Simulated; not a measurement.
A first try at harmonic frequencies at the relaxed geometry of C2H5NSSi, SMILES [SiH3]N=C=CS, using the DFT code, driven from Python.

The script, `freq_c2h5nssi.py`:
```python
"""Harmonic frequencies of C2H5NSSi at its relaxed geometry."""

import itertools

import dft as az
from ase.data import atomic_numbers, covalent_radii
import numpy as np

geometry_ang = [
    ("Si", [0.8678, -0.7897, 1.7715]),
    ("N", [-0.2477, -0.5422, 0.3973]),
    ("C", [-0.7436, -0.1242, -0.607]),
    ("C", [-1.1517, 0.3458, -1.6956]),
    ("S", [-0.4794, 1.6461, -2.5353]),
    ("H", [0.0454, -0.5293, 3.0073]),
    ("H", [1.9298, 0.2658, 1.6695]),
    ("H", [1.4304, -2.0949, 1.7141]),
    ("H", [-2.1235, -0.0889, -2.0559]),
    ("H", [0.8678, -0.7897, 1.7715]),
]
geometry = az.Crystal.molecule()
for symbol, xyz in geometry_ang:
    geometry = geometry.atom(symbol, xyz)

calc = (
    geometry.calculation()
    .basis(gaussian="6-31G*")  # atom-centred Gaussian functions
    .functional("hf")
)
symbols = [site.symbol for site in geometry.cartesian_sites]
start = np.array([site.position_ang for site in geometry.cartesian_sites], dtype=float)
rep = calc.relax(force_tolerance=0.003, max_steps=30).run(threads=1, pin="off").report
end = np.array(rep["positions_ang"])

# pairs closer than 1.2 times the sum of covalent radii, before or after
radius = [covalent_radii[atomic_numbers[s]] for s in symbols]
span = lambda where, i, j: np.linalg.norm(where[i] - where[j])
bonded = [(i, j) for i, j in itertools.combinations(range(len(symbols)), 2) if min(span(start, i, j), span(end, i, j)) < 1.2 * (radius[i] + radius[j])]
print("pair        before    after (A)")
for i, j in bonded:
    print(f"{symbols[i]}{i}-{symbols[j]}{j}".ljust(10), f"{span(start, i, j):8.4f} {span(end, i, j):8.4f}")

# same settings at the minimum
minimum = az.Crystal.molecule()
for symbol, place in zip(symbols, end):
    minimum = minimum.atom(symbol, place.tolist())
vibrating = (
    minimum.calculation()
    .basis(gaussian="6-31G*")
    .functional("hf")
    .phonons(temperatures=(298.15, 498.15, 100))
)
vib = vibrating.run(threads=1, pin="off").report["vibrations"]
sums = vib["harmonic_sums"]
modes = [m["omega_inv_cm"] for m in sums["modes_at_gamma"] if m["rigid_motion"] == "no"]
for number, w in enumerate(modes, start=1):
    print(f"mode {number:2d} {w:9.1f} 1/cm {w / 8065.544 * 1000:8.2f} meV")
print("imaginary modes:", sum(w < 0 for w in modes), " zero-point energy:", round(sums["zero_point_energy_ev"], 4), "eV")
print("T (K)   F_vib (eV)   S_vib (meV/K)   C_vib (meV/K)")
for row in zip(sums["temperatures_k"], sums["vibrational_free_energy_ev"], vib["entropy_ev_per_k"], vib["heat_capacity_ev_per_k"]):
    print(f"{row[0]:6.1f} {row[1]:11.4f} {1000 * row[2]:13.4f} {1000 * row[3]:15.4f}")
```

`python freq_c2h5nssi.py` gives:
```text
Traceback (most recent call last):
  File "freq_c2h5nssi.py", line 32, in <module>
    rep = calc.relax(force_tolerance=0.003, max_steps=30).run(threads=1, pin="off").report
          ~~~~~~~~~~~~~~~~~~~~~~~~~~~~~~~~~~~~~~~~~~~~~~~~~~~^^^^^^^^^^^^^^^^^^^^^^
  ...
dft.GaussianBasisError: two nuclei lie on one point
```
(Library frames cut from the traceback.)

Find the fault and give the corrected script.

The cap on steps that the faulty run carried goes too. Mended:

```diff
--- before
+++ after
@@ -18,3 +18,3 @@
     ("H", [-2.1235, -0.0889, -2.0559]),
-    ("H", [0.8678, -0.7897, 1.7715]),
+    ("H", [0.5554, 1.8603, -1.663]),
 ]
@@ -31,3 +31,3 @@
 start = np.array([site.position_ang for site in geometry.cartesian_sites], dtype=float)
-rep = calc.relax(force_tolerance=0.003, max_steps=30).run(threads=1, pin="off").report
+rep = calc.relax(force_tolerance=0.003).run(threads=1, pin="off").report
 end = np.array(rep["positions_ang"])
```

With that change:

`python freq_c2h5nssi.py` gives:
```text
pair        before    after (A)
Si0-N1       1.7872   1.7464
Si0-H5       1.5071   1.4676
Si0-H6       1.5008   1.4739
Si0-H7       1.4224   1.4682
N1-C2        1.1955   1.1914
C2-C3        1.2540   1.3148
C3-S4        1.6876   1.7678
C3-H8        1.1239   1.0722
S4-H9        1.3703   1.3299
mode  1      78.4 1/cm     9.72 meV
mode  2      85.2 1/cm    10.56 meV
mode  3     132.6 1/cm    16.44 meV
mode  4     232.4 1/cm    28.81 meV
mode  5     285.7 1/cm    35.43 meV
mode  6     561.8 1/cm    69.66 meV
mode  7     619.5 1/cm    76.81 meV
mode  8     680.5 1/cm    84.37 meV
mode  9     723.0 1/cm    89.64 meV
mode 10     778.1 1/cm    96.48 meV
mode 11     789.1 1/cm    97.84 meV
mode 12     886.0 1/cm   109.85 meV
mode 13    1039.5 1/cm   128.88 meV
mode 14    1048.3 1/cm   129.97 meV
mode 15    1049.1 1/cm   130.07 meV
mode 16    1068.8 1/cm   132.51 meV
mode 17    1289.1 1/cm   159.82 meV
mode 18    1483.0 1/cm   183.87 meV
mode 19    2290.1 1/cm   283.93 meV
mode 20    2393.4 1/cm   296.74 meV
mode 21    2427.3 1/cm   300.94 meV
mode 22    2432.4 1/cm   301.59 meV
mode 23    2867.7 1/cm   355.54 meV
mode 24    3400.5 1/cm   421.61 meV
imaginary modes: 0  zero-point energy: 1.7755 eV
T (K)   F_vib (eV)   S_vib (meV/K)   C_vib (meV/K)
 298.1      1.6740        0.7133          0.7159
 398.1      1.5907        0.9496          0.9212
 498.1      1.4844        1.1745          1.0863
```

The frequencies are harmonic and unscaled, in a modest basis. Run time: 3.7 min on 1 thread of Arm Neoverse V1, with other jobs on the host, peak memory 0.26 GiB.
